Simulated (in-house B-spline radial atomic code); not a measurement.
**Yb⁴⁵⁺: excited configurations in jj coupling**

Aim: the energies of several excited configurations of Yb⁴⁵⁺ above a reference configuration, each from its own self-consistent run.

The numbers are computed with in-house B-spline radial atomic code version 1 (Dirac-Hartree-Fock, average of configuration, Fermi nucleus, basis-set limit), except any that are marked as measured or tabulated.

### 1 The system

```
element       : ytterbium (Z = 70)
charge        : +45
electrons     : 25
configuration : 1s2 2s2 2p6 3s2 3p6 3d-4 3d+3
Hamiltonian   : Dirac-Coulomb
nucleus       : Fermi, rms radius 5.311 fm
```

In configurations, a minus sign after the shell means j = l − 1/2 and a plus sign j = l + 1/2; the count of electrons follows.

Input settings:

```ini
Z = 70
electrons = 25.0
configuration = 1s2 2s2 2p6 3s2 3p6 3d-4 3d+3
hamiltonian = dirac
method = hf
spin_polarised = False
nucleus = fermi
rms_radius = 5.3108
mass_number = 174
atomic_mass = 173.938867545
speed_of_light = 137.035999084
```

This reference run was done before. Its total energy is -12518.383609 hartree, and its levels are (the highest eight at most):

```
orbital  occupation  energy (eV)  <r> (bohr)
  2s1/2           2     -12997.2     0.08234
  2p1/2           2     -12505.5     0.06852
  2p3/2           4     -11437.5     0.07581
  3s1/2           2     -4643.87      0.2086
  3p1/2           2     -4440.89      0.1979
  3p3/2           4     -4179.50      0.2102
  3d3/2           4     -3865.34      0.1829
  3d5/2           3     -3807.30      0.1868
```

### 2 Configuration 1s2 2s2 2p6 3s2 3p-1 3p+4 3d-2 3d+5 5p-1

Settings: those of step 1 with these lines changed.

```diff
@@ -2,3 +2,3 @@
 electrons = 25.0
-configuration = 1s2 2s2 2p6 3s2 3p6 3d-4 3d+3
+configuration = 1s2 2s2 2p6 3s2 3p-1 3p+4 3d-2 3d+5 5p-1
 hamiltonian = dirac
```

Results of the run (chosen fields of its result record, rounded):

```text
{
  "status": "converged",
  "iterations": 12,
  "energy [hartree]": {"total": -12401.8459433, "kinetic": 13896.471412, "nuclear": -28200.9990864, "coulomb": 2090.39261348, "exact_exchange": -187.710882358},
  "breit [hartree]": {"gaunt": 14.41104, "retardation": -1.467898, "frequency_dependence": -0.2483099},
  "qed [hartree]": {"self_energy": 11.27026, "uehling": -1.99316, "wichmann_kroll": 0.07266757},
  "recoil [hartree]": 0.0264592,
  "total_with_corrections [hartree]": -12379.7748855,
  "orbitals [hartree, bohr; first row names the columns]": [
    ["name", "occ", "eps", "<r>"],
    ["1s1/2", 2.0, -2363.2538, 0.019655],
    ["2s1/2", 2.0, -481.27535, 0.082255],
    ["2p1/2", 2.0, -462.78316, 0.068458],
    ["2p3/2", 4.0, -424.29359, 0.075759],
    ["3s1/2", 2.0, -172.75333, 0.20774],
    ["3p1/2", 1.0, -163.24117, 0.19859],
    ["3p3/2", 4.0, -156.19833, 0.20896],
    ["3d3/2", 2.0, -144.30979, 0.18166],
    ["3d5/2", 5.0, -142.61689, 0.18543],
    ["5p1/2", 1.0, -52.120107, 0.6687]
  ],
  "sum_r [bohr^k]": {"-1": 402.8923, "1": 4.052864, "2": 1.183573},
  "energy_minus_base [hartree]": 116.537666,
  "energy_minus_base_with_corrections [hartree]": 116.218743
}
```

It took 0.56 s on 1 thread, shared host.

energy_minus_base is the energy less that of the reference run.

### 3 Run with 1s2 2s2 2p6 3s2 3p-2 3p+3 3d-2 3d+5 6f-1

Settings: those of step 2 with these lines changed.

```diff
@@ -2,3 +2,3 @@
 electrons = 25.0
-configuration = 1s2 2s2 2p6 3s2 3p-1 3p+4 3d-2 3d+5 5p-1
+configuration = 1s2 2s2 2p6 3s2 3p-2 3p+3 3d-2 3d+5 6f-1
 hamiltonian = dirac
```

Result record:

```text
{
  "status": "converged",
  "iterations": 8,
  "energy [hartree]": {"total": -12390.791398, "kinetic": 13902.6041248, "nuclear": -28187.4874946, "coulomb": 2081.8008439, "exact_exchange": -187.708872049},
  "breit [hartree]": {"gaunt": 14.45609, "retardation": -1.461138, "frequency_dependence": -0.2353496},
  "qed [hartree]": {"self_energy": 11.25933, "uehling": -1.994923, "wichmann_kroll": 0.07273861},
  "recoil [hartree]": 0.02637782,
  "total_with_corrections [hartree]": -12368.6682711,
  "orbitals [hartree, bohr; first row names the columns]": [
    ["name", "occ", "eps", "<r>"],
    ["1s1/2", 2.0, -2363.5368, 0.019655],
    ["2s1/2", 2.0, -481.634, 0.08226],
    ["2p1/2", 2.0, -463.3886, 0.068373],
    ["2p3/2", 4.0, -424.54331, 0.075838],
    ["3s1/2", 2.0, -173.13142, 0.20773],
    ["3p1/2", 2.0, -165.42835, 0.19717],
    ["3p3/2", 3.0, -156.65339, 0.20889],
    ["3d3/2", 2.0, -144.96396, 0.18175],
    ["3d5/2", 5.0, -142.82658, 0.18542],
    ["6f5/2", 1.0, -30.266939, 1.007]
  ],
  "sum_r [bohr^k]": {"-1": 402.6993, "1": 4.378031, "2": 1.824722},
  "energy_minus_base [hartree]": 127.592211,
  "energy_minus_base_with_corrections [hartree]": 127.325357
}
```

Run time: 0.49 s. Hardware: 1 thread, shared host.

### 4 Run with 1s2 2s2 2p6 3s2 3p-2 3p+3 3d-4 3d+3 7g-1

Settings: those of step 3 with these lines changed.

```diff
@@ -2,3 +2,3 @@
 electrons = 25.0
-configuration = 1s2 2s2 2p6 3s2 3p-2 3p+3 3d-2 3d+5 6f-1
+configuration = 1s2 2s2 2p6 3s2 3p-2 3p+3 3d-4 3d+3 7g-1
 hamiltonian = dirac
```

Result record:

```text
{
  "status": "converged",
  "iterations": 8,
  "energy [hartree]": {"total": -12386.6063577, "kinetic": 13906.5018915, "nuclear": -28181.9222555, "coulomb": 2078.22079384, "exact_exchange": -189.406787454},
  "breit [hartree]": {"gaunt": 14.55448, "retardation": -1.461179, "frequency_dependence": -0.233023},
  "qed [hartree]": {"self_energy": 11.24871, "uehling": -1.994851, "wichmann_kroll": 0.07273609},
  "recoil [hartree]": 0.02635066,
  "total_with_corrections [hartree]": -12364.3931285,
  "orbitals [hartree, bohr; first row names the columns]": [
    ["name", "occ", "eps", "<r>"],
    ["1s1/2", 2.0, -2363.6146, 0.019655],
    ["2s1/2", 2.0, -481.79173, 0.082269],
    ["2p1/2", 2.0, -463.91864, 0.068454],
    ["2p3/2", 4.0, -424.46233, 0.075808],
    ["3s1/2", 2.0, -173.38775, 0.20774],
    ["3p1/2", 2.0, -166.28243, 0.19695],
    ["3p3/2", 3.0, -156.63769, 0.20905],
    ["3d3/2", 4.0, -145.31665, 0.18175],
    ["3d5/2", 3.0, -143.01289, 0.18548],
    ["7g7/2", 1.0, -21.734435, 1.3672]
  ],
  "sum_r [bohr^k]": {"-1": 402.6197, "1": 4.73119, "2": 2.786262},
  "energy_minus_base [hartree]": 131.777251,
  "energy_minus_base_with_corrections [hartree]": 131.6005
}
```

Wall time 0.5 s (1 thread, shared host).

### 5 Configuration 1s2 2s2 2p6 3s2 3p6 3d-1 3d+5 6d+1

Settings: those of step 4 with these lines changed.

```diff
@@ -2,3 +2,3 @@
 electrons = 25.0
-configuration = 1s2 2s2 2p6 3s2 3p-2 3p+3 3d-4 3d+3 7g-1
+configuration = 1s2 2s2 2p6 3s2 3p6 3d-1 3d+5 6d+1
 hamiltonian = dirac
```

Result record:

```text
{
  "status": "converged",
  "iterations": 8,
  "energy [hartree]": {"total": -12403.9521779, "kinetic": 13916.7928287, "nuclear": -28205.7177081, "coulomb": 2076.36402151, "exact_exchange": -191.391320006},
  "breit [hartree]": {"gaunt": 14.54057, "retardation": -1.480444, "frequency_dependence": -0.2473698},
  "qed [hartree]": {"self_energy": 11.28229, "uehling": -1.994982, "wichmann_kroll": 0.0727459},
  "recoil [hartree]": 0.02648586,
  "total_with_corrections [hartree]": -12381.7528817,
  "orbitals [hartree, bohr; first row names the columns]": [
    ["name", "occ", "eps", "<r>"],
    ["1s1/2", 2.0, -2363.4767, 0.019657],
    ["2s1/2", 2.0, -482.13414, 0.082265],
    ["2p1/2", 2.0, -463.63424, 0.068361],
    ["2p3/2", 4.0, -425.14698, 0.075773],
    ["3s1/2", 2.0, -173.68322, 0.2075],
    ["3p1/2", 2.0, -165.50309, 0.19708],
    ["3p3/2", 4.0, -156.92118, 0.20875],
    ["3d3/2", 1.0, -145.3337, 0.18145],
    ["3d5/2", 5.0, -143.40672, 0.18512],
    ["6d5/2", 1.0, -31.476702, 1.0321]
  ],
  "sum_r [bohr^k]": {"-1": 402.9597, "1": 4.426966, "2": 1.885002},
  "energy_minus_base [hartree]": 114.431431,
  "energy_minus_base_with_corrections [hartree]": 114.240747
}
```

Wall time 0.42 s (1 thread, shared host).

### 6 Configuration 1s2 2s2 2p6 3s2 3p6 3d-3 3d+3 6g+1

Settings: those of step 5 with these lines changed.

```diff
@@ -2,3 +2,3 @@
 electrons = 25.0
-configuration = 1s2 2s2 2p6 3s2 3p6 3d-1 3d+5 6d+1
+configuration = 1s2 2s2 2p6 3s2 3p6 3d-3 3d+3 6g+1
 hamiltonian = dirac
```

Result record:

```text
{
  "status": "converged",
  "iterations": 8,
  "energy [hartree]": {"total": -12406.008012, "kinetic": 13926.9351062, "nuclear": -28221.6004497, "coulomb": 2078.01679449, "exact_exchange": -189.359463016},
  "breit [hartree]": {"gaunt": 14.60907, "retardation": -1.478525, "frequency_dependence": -0.2449024},
  "qed [hartree]": {"self_energy": 11.2713, "uehling": -1.99494, "wichmann_kroll": 0.07274447},
  "recoil [hartree]": 0.02650815,
  "total_with_corrections [hartree]": -12383.7467573,
  "orbitals [hartree, bohr; first row names the columns]": [
    ["name", "occ", "eps", "<r>"],
    ["1s1/2", 2.0, -2363.2486, 0.019657],
    ["2s1/2", 2.0, -481.95256, 0.08227],
    ["2p1/2", 2.0, -463.84148, 0.068438],
    ["2p3/2", 4.0, -424.72516, 0.075737],
    ["3s1/2", 2.0, -173.56137, 0.20751],
    ["3p1/2", 2.0, -165.9871, 0.19685],
    ["3p3/2", 4.0, -156.52664, 0.20891],
    ["3d3/2", 3.0, -145.32608, 0.18143],
    ["3d5/2", 3.0, -143.21031, 0.1852],
    ["6g9/2", 1.0, -29.552077, 0.94744]
  ],
  "sum_r [bohr^k]": {"-1": 403.1866, "1": 4.335354, "2": 1.69249},
  "energy_minus_base [hartree]": 112.375597,
  "energy_minus_base_with_corrections [hartree]": 112.246871
}
```

Wall time 0.48 s (1 thread, shared host).

### 7 Run with 1s2 2s2 2p6 3s2 3p6 3d-3 3d+4

Settings: those of step 6 with these lines changed.

```diff
@@ -2,3 +2,3 @@
 electrons = 25.0
-configuration = 1s2 2s2 2p6 3s2 3p6 3d-3 3d+3 6g+1
+configuration = 1s2 2s2 2p6 3s2 3p6 3d-3 3d+4
 hamiltonian = dirac
```

Result record:

```text
{
  "status": "converged",
  "iterations": 8,
  "energy [hartree]": {"total": -12516.333931, "kinetic": 14035.9036027, "nuclear": -28525.8634598, "coulomb": 2168.99419972, "exact_exchange": -195.368273685},
  "breit [hartree]": {"gaunt": 14.70721, "retardation": -1.496569, "frequency_dependence": -0.2451165},
  "qed [hartree]": {"self_energy": 11.26781, "uehling": -1.99396, "wichmann_kroll": 0.07270871},
  "recoil [hartree]": 0.02649051,
  "total_with_corrections [hartree]": -12493.9953581,
  "orbitals [hartree, bohr; first row names the columns]": [
    ["name", "occ", "eps", "<r>"],
    ["1s1/2", 2.0, -2358.8428, 0.019657],
    ["2s1/2", 2.0, -477.74326, 0.082331],
    ["2p1/2", 2.0, -459.49066, 0.06848],
    ["2p3/2", 4.0, -420.54407, 0.075821],
    ["3s1/2", 2.0, -170.69268, 0.20853],
    ["3p1/2", 2.0, -162.93463, 0.19801],
    ["3p3/2", 4.0, -153.76335, 0.21013],
    ["3d3/2", 3.0, -142.03477, 0.1829],
    ["3d5/2", 4.0, -139.9915, 0.18669]
  ],
  "sum_r [bohr^k]": {"-1": 407.5332, "1": 3.593241, "2": 0.7296831},
  "energy_minus_base [hartree]": 2.04967804,
  "energy_minus_base_with_corrections [hartree]": 1.99827017
}
```

Wall time 0.33 s (1 thread, shared host).

### 8 Configuration 1s2 2s2 2p6 3s2 3p6 3d-1 3d+6

Settings: those of step 7 with these lines changed.

```diff
@@ -2,3 +2,3 @@
 electrons = 25.0
-configuration = 1s2 2s2 2p6 3s2 3p6 3d-3 3d+4
+configuration = 1s2 2s2 2p6 3s2 3p6 3d-1 3d+6
 hamiltonian = dirac
```

Result record:

```text
{
  "status": "converged",
  "iterations": 8,
  "energy [hartree]": {"total": -12512.5029213, "kinetic": 14024.0432676, "nuclear": -28506.7451907, "coulomb": 2169.4684877, "exact_exchange": -199.269485905},
  "breit [hartree]": {"gaunt": 14.64596, "retardation": -1.496149, "frequency_dependence": -0.2475138},
  "qed [hartree]": {"self_energy": 11.27871, "uehling": -1.994064, "wichmann_kroll": 0.0727124},
  "recoil [hartree]": 0.02649991,
  "total_with_corrections [hartree]": -12490.2167698,
  "orbitals [hartree, bohr; first row names the columns]": [
    ["name", "occ", "eps", "<r>"],
    ["1s1/2", 2.0, -2359.1205, 0.019657],
    ["2s1/2", 2.0, -477.9483, 0.082321],
    ["2p1/2", 2.0, -459.32673, 0.068398],
    ["2p3/2", 4.0, -420.98562, 0.075851],
    ["3s1/2", 2.0, -170.75782, 0.20847],
    ["3p1/2", 2.0, -162.40145, 0.19819],
    ["3p3/2", 4.0, -154.10063, 0.20991],
    ["3d3/2", 1.0, -142.00417, 0.18285],
    ["3d5/2", 6.0, -140.14086, 0.18656]
  ],
  "sum_r [bohr^k]": {"-1": 407.2601, "1": 3.599326, "2": 0.7320243},
  "energy_minus_base [hartree]": 5.88068778,
  "energy_minus_base_with_corrections [hartree]": 5.77685842
}
```

Wall time 0.32 s (1 thread, shared host).

### 9 The excitation energies

| net move | configuration | energy above the reference (eV) | with Breit, QED, recoil (eV) | largest <r> (bohr) |
| --- | --- | --- | --- | --- |
| 3d3/2 → 3d5/2 | 1s2 2s2 2p6 3s2 3p6 3d-3 3d+4 | 55.775 | 54.376 | 0.210 |
| 3×3d3/2 → 3×3d5/2 | 1s2 2s2 2p6 3s2 3p6 3d-1 3d+6 | 160.02 | 157.20 | 0.210 |
| 3d3/2 → 6g9/2 | 1s2 2s2 2p6 3s2 3p6 3d-3 3d+3 6g+1 | 3057.90 | 3054.39 | 0.947 |
| 3×3d3/2 → 2×3d5/2, 6d5/2 | 1s2 2s2 2p6 3s2 3p6 3d-1 3d+5 6d+1 | 3113.84 | 3108.65 | 1.03 |
| 2×3d3/2, 3p1/2 → 2×3d5/2, 5p1/2 | 1s2 2s2 2p6 3s2 3p-1 3p+4 3d-2 3d+5 5p-1 | 3171.15 | 3162.47 | 0.669 |
| 2×3d3/2, 3p3/2 → 2×3d5/2, 6f5/2 | 1s2 2s2 2p6 3s2 3p-2 3p+3 3d-2 3d+5 6f-1 | 3471.96 | 3464.70 | 1.01 |
| 3p3/2 → 7g7/2 | 1s2 2s2 2p6 3s2 3p-2 3p+3 3d-4 3d+3 7g-1 | 3585.84 | 3581.03 | 1.37 |

**Reading.** At the bottom stands 3d3/2 → 3d5/2 (55.775 eV), at the top 3p3/2 → 7g7/2 (3585.84 eV). Two partly filled shells share a symmetry and can mix in the average, which may lower the energy, for: 3×3d3/2 → 2×3d5/2, 6d5/2; 2×3d3/2, 3p1/2 → 2×3d5/2, 5p1/2. These are averages over configurations, without correlation, not spectroscopic levels.
